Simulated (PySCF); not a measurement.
# CHAgO2: NMR shieldings, spin-spin couplings, relativistic core levels, part 2 of 2

PySCF 2.14.0. Atoms count from 0. Earlier steps stand in the parts before.

### Step 6. NMR shieldings: PBE0/pcJ-1 Ag:dyall-v2z, spin-free

What the job is given:

```
{"job": {"kind": "hnmr", "xc": "PBE0", "basis": {"default": "pcJ-1", "Ag": "dyall-v2z"}, "rel": "sf"}, "charge": 0, "multiplicity": 1}
Ag    -0.043069     0.108033    -0.169093
C     -0.041384     0.216179     1.791133
O     -0.028037     0.250893     2.919605
O     -0.072791     0.072284    -2.123283
H      0.260132    -0.757869    -2.480482
```

Method: PBE0/pcJ-1 Ag:dyall-v2z GIAO NMR shielding, spin-free X2C, Gaussian nuclei, gas phase.

Standard output:

```text
spin-free SCF
coarse grid: 26224 points
cycle   1  E = -5503.9359928507  dE =  3.590e-01  |g| = 1.260e+00  |ddm| = 2.015e+00
cycle   2  E = -5498.5307754751  dE =  5.405e+00  |g| = 4.259e+00  |ddm| = 3.145e+00
cycle   3  E = -5503.9684642245  dE = -5.438e+00  |g| = 1.115e+00  |ddm| = 2.876e+00
cycle   4  E = -5504.1823759249  dE = -2.139e-01  |g| = 3.717e-01  |ddm| = 8.037e-01
cycle   5  E = -5504.2002724336  dE = -1.790e-02  |g| = 1.333e-01  |ddm| = 2.196e-01
cycle   6  E = -5504.2026782741  dE = -2.406e-03  |g| = 7.339e-02  |ddm| = 1.017e-01
cycle   7  E = -5504.2033500871  dE = -6.718e-04  |g| = 2.279e-02  |ddm| = 3.377e-02
cycle   8  E = -5504.2034475431  dE = -9.746e-05  |g| = 2.056e-03  |ddm| = 1.569e-02
cycle   9  E = -5504.2034483322  dE = -7.891e-07  |g| = 8.240e-04  |ddm| = 2.283e-03
final grid: 53440 points
cycle  10  E = -5504.2035594055  dE = -1.094e-06  |g| = 2.837e-03  |ddm| = 1.262e-03
cycle  11  E = -5504.2035577101  dE =  1.695e-06  |g| = 3.824e-03  |ddm| = 2.630e-03
cycle  12  E = -5504.2035595461  dE = -1.836e-06  |g| = 1.386e-03  |ddm| = 2.443e-03
cycle  13  E = -5504.2035598077  dE = -2.616e-07  |g| = 1.629e-04  |ddm| = 6.316e-04
cycle  14  E = -5504.2035598110  dE = -3.301e-09  |g| = 4.346e-05  |ddm| = 9.364e-05
converged SCF energy = -5504.2035598110
check of the scalar solution
cycle   1  E = -5504.2035598110  dE = -5.504e+03  |FDS-SDF| = 4.346e-05
cycle   2  E = -5504.2035598103  dE =  7.149e-10  |FDS-SDF| = 7.706e-05
converged, E = -5504.2035598103

Field gradients (au) and densities at the nuclei (bohr^-3)
atom        Vxx        Vyy        Vzz        centre      nuclear mean
  0 Ag     1.0951     1.6749    -2.7701     143572.109     140388.885
  1 C      0.3837     0.4079    -0.7916        126.745        126.743
  2 O      0.2079     0.2884    -0.4963        311.675        311.664
  3 O     -0.1783    -1.1738     1.3521        311.017        311.006
  4 H     -0.2289    -0.2521     0.4810          0.466          0.466
without picture change
  0 Ag                          -3.3404                    295814.194

Core orbital energies (eV)
atom   shell        mean    spread
  0 Ag 1s       -25377.600   0.000
  0 Ag 2s        -3759.933   0.000
  0 Ag 3s         -700.237   0.000
  0 Ag 4s         -102.132   0.000
  0 Ag 2p        -3372.533   0.002
  0 Ag 3p         -571.923   0.069
  0 Ag 4p          -64.352   0.338
  0 Ag 3d         -369.013   0.094

Shielding tensors (ppm)
atom      isotropic    diamagn.    paramagn.     s11        s22        s33       span
  0 Ag     2992.06     4719.56    -1727.50    2072.30    2120.22    4783.67    2711.37
  1 C         6.68      249.83     -243.15    -133.53    -128.47     282.05     415.58
  2 O       -50.92      401.04     -451.95    -285.90    -266.56     399.71     685.61
  3 O       304.89      380.79      -75.90     186.11     343.85     384.72     198.61
  4 H        29.94       29.69        0.25      20.92      23.95      44.96      24.04
```

It took 12 s on 1 thread of AMD EPYC 9R45, shared host; peak memory 0.99 GiB.

### Step 7. NMR shieldings: PBE0/pcJ-1 Ag:dyall-v2z, non-relativistic

What the job is given:

```
{"job": {"kind": "hnmr", "xc": "PBE0", "basis": {"default": "pcJ-1", "Ag": "dyall-v2z"}, "rel": "nr"}, "charge": 0, "multiplicity": 1}
Ag    -0.043069     0.108033    -0.169093
C     -0.041384     0.216179     1.791133
O     -0.028037     0.250893     2.919605
O     -0.072791     0.072284    -2.123283
H      0.260132    -0.757869    -2.480482
```

With the program's defaults for keys left out, this is: PBE0/pcJ-1 Ag:dyall-v2z GIAO NMR shielding, non-relativistic, Gaussian nuclei, gas phase.

Standard output:

```text
non-relativistic SCF
coarse grid: 26224 points
cycle   1  E = -5388.1236026478  dE = -1.186e+02  |g| = 6.069e+00  |ddm| = 2.389e+00
cycle   2  E = -5382.9154064951  dE =  5.208e+00  |g| = 5.084e+00  |ddm| = 3.382e+00
cycle   3  E = -5382.4082270698  dE =  5.072e-01  |g| = 5.026e+00  |ddm| = 5.063e+00
cycle   4  E = -5388.3265801992  dE = -5.918e+00  |g| = 1.186e+00  |ddm| = 3.624e+00
cycle   5  E = -5388.4807031228  dE = -1.541e-01  |g| = 9.255e-01  |ddm| = 1.044e+00
cycle   6  E = -5388.5793169466  dE = -9.861e-02  |g| = 3.994e-01  |ddm| = 6.082e-01
cycle   7  E = -5388.6099714628  dE = -3.065e-02  |g| = 1.264e-01  |ddm| = 2.488e-01
cycle   8  E = -5388.6124881329  dE = -2.517e-03  |g| = 5.132e-02  |ddm| = 1.074e-01
cycle   9  E = -5388.6128944993  dE = -4.064e-04  |g| = 1.803e-02  |ddm| = 3.070e-02
cycle  10  E = -5388.6129343170  dE = -3.982e-05  |g| = 6.177e-03  |ddm| = 1.112e-02
cycle  11  E = -5388.6129399837  dE = -5.667e-06  |g| = 7.639e-04  |ddm| = 4.118e-03
final grid: 53440 points
cycle  12  E = -5388.6128965722  dE =  2.054e-07  |g| = 1.660e-03  |ddm| = 1.400e-03
cycle  13  E = -5388.6128953915  dE =  1.181e-06  |g| = 3.570e-03  |ddm| = 2.579e-03
cycle  14  E = -5388.6128969097  dE = -1.518e-06  |g| = 1.528e-04  |ddm| = 1.711e-03
cycle  15  E = -5388.6128969100  dE = -3.720e-10  |g| = 1.499e-04  |ddm| = 1.547e-04
cycle  16  E = -5388.6128969137  dE = -3.691e-09  |g| = 3.597e-05  |ddm| = 8.403e-05
converged SCF energy = -5388.6128969137
check of the scalar solution
cycle   1  E = -5388.6128969137  dE = -5.389e+03  |FDS-SDF| = 3.597e-05
cycle   2  E = -5388.6128969134  dE =  3.547e-10  |FDS-SDF| = 6.069e-05
converged, E = -5388.6128969134

Field gradients (au) and densities at the nuclei (bohr^-3)
atom        Vxx        Vyy        Vzz        centre      nuclear mean
  0 Ag     1.1550     1.6853    -2.8402      72276.151      72060.728
  1 C      0.3919     0.4158    -0.8077        126.206        126.203
  2 O      0.2261     0.3056    -0.5317        309.100        309.087
  3 O     -0.2884    -1.0827     1.3711        308.421        308.408
  4 H     -0.2318    -0.2516     0.4834          0.467          0.467

Core orbital energies (eV)
atom   shell        mean    spread
  0 Ag 1s       -24613.515   0.000
  0 Ag 2s        -3571.719   0.000
  0 Ag 3s         -661.921   0.000
  0 Ag 4s          -94.605   0.000
  0 Ag 2p        -3321.547   0.006
  0 Ag 3p         -560.662   0.095
  0 Ag 4p          -62.237   0.256
  0 Ag 3d         -374.010   0.112

Shielding tensors (ppm)
atom      isotropic    diamagn.    paramagn.     s11        s22        s33       span
  0 Ag     3015.79     4683.57    -1667.78    2181.24    2218.80    4647.35    2466.11
  1 C         5.36      250.46     -245.10    -135.05    -130.51     281.64     416.69
  2 O       -58.98      401.22     -460.20    -296.49    -278.79     398.34     694.83
  3 O       311.52      382.03      -70.51     192.59     355.27     386.69     194.10
  4 H        30.16       29.89        0.27      21.16      24.18      45.14      23.97
```

It took 11 s on 1 thread of AMD EPYC 9R45, shared host; peak memory 0.97 GiB.

### Step 8. Spin-spin couplings: PBE0/pcJ-1 Ag:dyall-v2z, non-relativistic

What the job is given:

```
{"job": {"kind": "hj", "xc": "PBE0", "basis": {"default": "pcJ-1", "Ag": "dyall-v2z"}, "rel": "nr", "atoms": [0]}, "charge": 0, "multiplicity": 1}
Ag    -0.043069     0.108033    -0.169093
C     -0.041384     0.216179     1.791133
O     -0.028037     0.250893     2.919605
O     -0.072791     0.072284    -2.123283
H      0.260132    -0.757869    -2.480482
```

Level: PBE0/pcJ-1 Ag:dyall-v2z indirect spin-spin coupling, non-relativistic, Gaussian nuclei, gas phase.

Standard output:

```text
non-relativistic SCF
coarse grid: 26224 points
cycle   1  E = -5388.1236026478  dE = -1.186e+02  |g| = 6.069e+00  |ddm| = 2.389e+00
cycle   2  E = -5382.9154064951  dE =  5.208e+00  |g| = 5.084e+00  |ddm| = 3.382e+00
cycle   3  E = -5382.4082270698  dE =  5.072e-01  |g| = 5.026e+00  |ddm| = 5.063e+00
cycle   4  E = -5388.3265801992  dE = -5.918e+00  |g| = 1.186e+00  |ddm| = 3.624e+00
cycle   5  E = -5388.4807031228  dE = -1.541e-01  |g| = 9.255e-01  |ddm| = 1.044e+00
cycle   6  E = -5388.5793169466  dE = -9.861e-02  |g| = 3.994e-01  |ddm| = 6.082e-01
cycle   7  E = -5388.6099714628  dE = -3.065e-02  |g| = 1.264e-01  |ddm| = 2.488e-01
cycle   8  E = -5388.6124881329  dE = -2.517e-03  |g| = 5.132e-02  |ddm| = 1.074e-01
cycle   9  E = -5388.6128944993  dE = -4.064e-04  |g| = 1.803e-02  |ddm| = 3.070e-02
cycle  10  E = -5388.6129343170  dE = -3.982e-05  |g| = 6.177e-03  |ddm| = 1.112e-02
cycle  11  E = -5388.6129399837  dE = -5.667e-06  |g| = 7.639e-04  |ddm| = 4.118e-03
final grid: 53440 points
cycle  12  E = -5388.6128965722  dE =  2.054e-07  |g| = 1.660e-03  |ddm| = 1.400e-03
cycle  13  E = -5388.6128953915  dE =  1.181e-06  |g| = 3.570e-03  |ddm| = 2.579e-03
cycle  14  E = -5388.6128969097  dE = -1.518e-06  |g| = 1.528e-04  |ddm| = 1.711e-03
cycle  15  E = -5388.6128969100  dE = -3.720e-10  |g| = 1.499e-04  |ddm| = 1.547e-04
cycle  16  E = -5388.6128969137  dE = -3.691e-09  |g| = 3.597e-05  |ddm| = 8.403e-05
converged SCF energy = -5388.6128969137
two-component SCF
cycle   1  E = -5388.6128969137  dE = -5.389e+03  |FDS-SDF| = 3.597e-05
cycle   2  E = -5388.6128969134  dE =  3.465e-10  |FDS-SDF| = 6.069e-05
converged, E = -5388.6128969134

Indirect spin-spin couplings
  i        j     bonds      J/Hz   K/1e19 T2/J   anisotropy/Hz
  0 107Ag   1  13C    1     -137.36     1118.08       -20.4
  0 107Ag   2  17O    2       20.96      316.48        15.8
  0 107Ag   3  17O    1       38.14      575.68        77.0
  0 107Ag   4   1H    2        3.49       -7.14       -23.0
```

It took 21 s on 1 thread of AMD EPYC 9R45, shared host; peak memory 0.79 GiB.

### Step 9. Shieldings side by side

```
                                              run     Ag0     O2     O3   C1    H4  time
      step 3, PBE0/pcJ-1 Ag:dyall-v2z, spin–orbit  3734.2  -48.4  305.7  3.7  30.0  44 s
       step 6, PBE0/pcJ-1 Ag:dyall-v2z, spin-free  2992.1  -50.9  304.9  6.7  29.9  12 s
step 7, PBE0/pcJ-1 Ag:dyall-v2z, non-relativistic  3015.8  -59.0  311.5  5.4  30.2  11 s
```

### Step 10. Outcome

What follows sums up all 2 parts.

| quantity | value |
| --- | --- |
| rotational constants (main isotopes) | 686.67, 1.98, 1.97 GHz |
| energy from spin-orbit coupling (step 3, PBE0/pcJ-1 Ag:dyall-v2z, spin–orbit) | -0.5521 Eh |
| shieldings (step 3, PBE0/pcJ-1 Ag:dyall-v2z, spin–orbit) | Ag0 3734.2, C1 3.7, O2 -48.4, O3 305.7, H4 30.0 ppm |
| energy from spin-orbit coupling (step 4, PBE0/pcJ-1 Ag:dyall-v2z, spin–orbit) | -0.5521 Eh |
| largest reduced coupling (step 4, PBE0/pcJ-1 Ag:dyall-v2z, spin–orbit) | Ag0–C1: J = -169.8 Hz, K = 1382·10¹⁹ T²/J |
| Ag0 3d5/2 binding energy (step 5, PBE0/pcJ-1 Ag:dyall-v2z, spin–orbit) | 374.7 eV, 3d3/2 380.9 eV |
| energy from spin-orbit coupling (step 5, PBE0/pcJ-1 Ag:dyall-v2z, spin–orbit) | -0.5521 Eh |
| shieldings (step 6, PBE0/pcJ-1 Ag:dyall-v2z, spin-free) | Ag0 2992.1, C1 6.7, O2 -50.9, O3 304.9, H4 29.9 ppm |
| shieldings (step 7, PBE0/pcJ-1 Ag:dyall-v2z, non-relativistic) | Ag0 3015.8, C1 5.4, O2 -59.0, O3 311.5, H4 30.2 ppm |
| largest reduced coupling (step 8, PBE0/pcJ-1 Ag:dyall-v2z, non-relativistic) | Ag0–C1: J = -137.4 Hz, K = 1118·10¹⁹ T²/J |

**Reading.** The start was shaken at random, so part of the energy gained undoes that. Relaxing lowered the energy by 0.304 eV in 13 steps; the close pair that moved most is Ag0–C1, from 1.870 to 1.963 Å. No frequency check was run at this level, so the end point may be a saddle. In step 3, Ag0 has the widest tensor, 2666 ppm. Couplings to heavy atoms from non-relativistic runs lack large relativistic terms. Ag0 moves most between the runs, by 742 ppm; the labels say what changes from run to run.
